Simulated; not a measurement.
# Hf12C13O: the cost of one run

Computed with an electronic-structure code (DFT PBE+D3(BJ), scalar-relativistic, plane waves, PAW, unless a step's input says otherwise).

3 further runs of the same task are left out: 1 that didn't finish, 2 set aside as unsound or not needed.

## (1) The structure to begin with

Symmetry: Fm-3m, No. 225, cubic system. Conventional cell: a = 4.620 Å, b = 4.620 Å, c = 4.620 Å, α = 90.00°, β = 90.00°, γ = 90.00°. Around Hf (site symmetry m-3m) lie 6 C at 2.31 Å. C (site symmetry m-3m) has 6 Hf at 2.31 Å as nearest neighbours.

As a file:

```
CELL_PARAMETERS angstrom
0.00000 2.31003 2.31003
2.31003 0.00000 2.31003
2.31003 2.31003 0.00000
ATOMIC_POSITIONS crystal
Hf 0.50000 0.50000 0.50000
C 0.00000 0.00000 0.00000
```

It is the result of an earlier relaxation at this level (volume 12.33 Å³/atom; gap on the mesh: none (metal)).

## (2) Plan of the scan

Atoms count from 1 in the order of the input.

CO (O end down) is moved over the surface cell at a fixed height above a rigid substrate; the origin of the map has the adsorbate above C21; the height is held at 3.60 Å.

The axes are (1) position of O25 along the first surface vector, from above C21: 6 values from 0.000 to 0.833, periodic; (2) position of O25 along the second surface vector, from above C21: 6 values from 0.000 to 0.833, periodic.

Nothing else is relaxed. Points are written as (first, second).

The two vectors of the plane (Å): (3.267, 0.000, 0.000); (0.000, 3.267, 0.000).

## (3) Grid point (0/6, 0/6) of the map's two axes

The cell repeats along c, and a dipole correction in the vacuum removes the field between the copies.

Contents of input.yaml:

```yaml
crystal:
  lattice:
    - [6.533740605, 0.0, 0.0]
    - [0.0, 6.533740605, 0.0]
    - [0.0, 0.0, 23.3278558525]
  atoms:
    - { symbol: Hf, position: [0.0, 0.0, 0.1714688236] }
    - { symbol: Hf, position: [0.0, 0.5, 0.1714688236] }
    - { symbol: Hf, position: [0.5, 0.0, 0.1714688236] }
    - { symbol: Hf, position: [0.5, 0.5, 0.1714688236] }
    - { symbol: C, position: [0.25, 0.25, 0.1714688236] }
    - { symbol: C, position: [0.25, 0.75, 0.1714688236] }
    - { symbol: C, position: [0.75, 0.25, 0.1714688236] }
    - { symbol: C, position: [0.75, 0.75, 0.1714688236] }
    - { symbol: Hf, position: [0.25, 0.25, 0.2684151967] }
    - { symbol: Hf, position: [0.25, 0.75, 0.2684151967] }
    - { symbol: Hf, position: [0.75, 0.25, 0.2684151967] }
    - { symbol: Hf, position: [0.75, 0.75, 0.2684151967] }
    - { symbol: C, position: [0.0, 0.0, 0.2680266626] }
    - { symbol: C, position: [0.0, 0.5, 0.2680266626] }
    - { symbol: C, position: [0.5, 0.0, 0.2680266626] }
    - { symbol: C, position: [0.5, 0.5, 0.2680266626] }
    - { symbol: Hf, position: [0.0, 0.0, 0.3640083889] }
    - { symbol: Hf, position: [0.0, 0.5, 0.3640083889] }
    - { symbol: Hf, position: [0.5, 0.0, 0.3640083889] }
    - { symbol: Hf, position: [0.5, 0.5, 0.3640083889] }
    - { symbol: C, position: [0.25, 0.25, 0.367708713] }
    - { symbol: C, position: [0.25, 0.75, 0.367708713] }
    - { symbol: C, position: [0.75, 0.25, 0.367708713] }
    - { symbol: C, position: [0.75, 0.75, 0.367708713] }
    - { symbol: O, position: [0.25, 0.25, 0.5220306542] }
    - { symbol: C, position: [0.25, 0.25, 0.571327941] }
basis:
  ecutwfc: 420
kpoints:
  mp_grid: { grid: [4, 4, 1] }
hamiltonian:
  xc: pbe
  dispersion: d3bj
scf:
  occupations: { method: gaussian, width: 0.1 }
output:
  forces: true
  eigenvalues: true
efield:
  axis: 3
  dipole_correction: true
  ramp_width: 0.04
```

The run is started by

```console
$ dft run input.yaml --threads 4 --pin off --max-ram 12288MiB --backend cpu --events-out ev --progress --plain --runs-dir out
```

Q: Estimate wall time and peak memory on 4 threads of Intel Xeon at 2.50GHz (Skylake/Cascade Lake), shared host.

About 70 s, with a peak of 3.6 GiB.
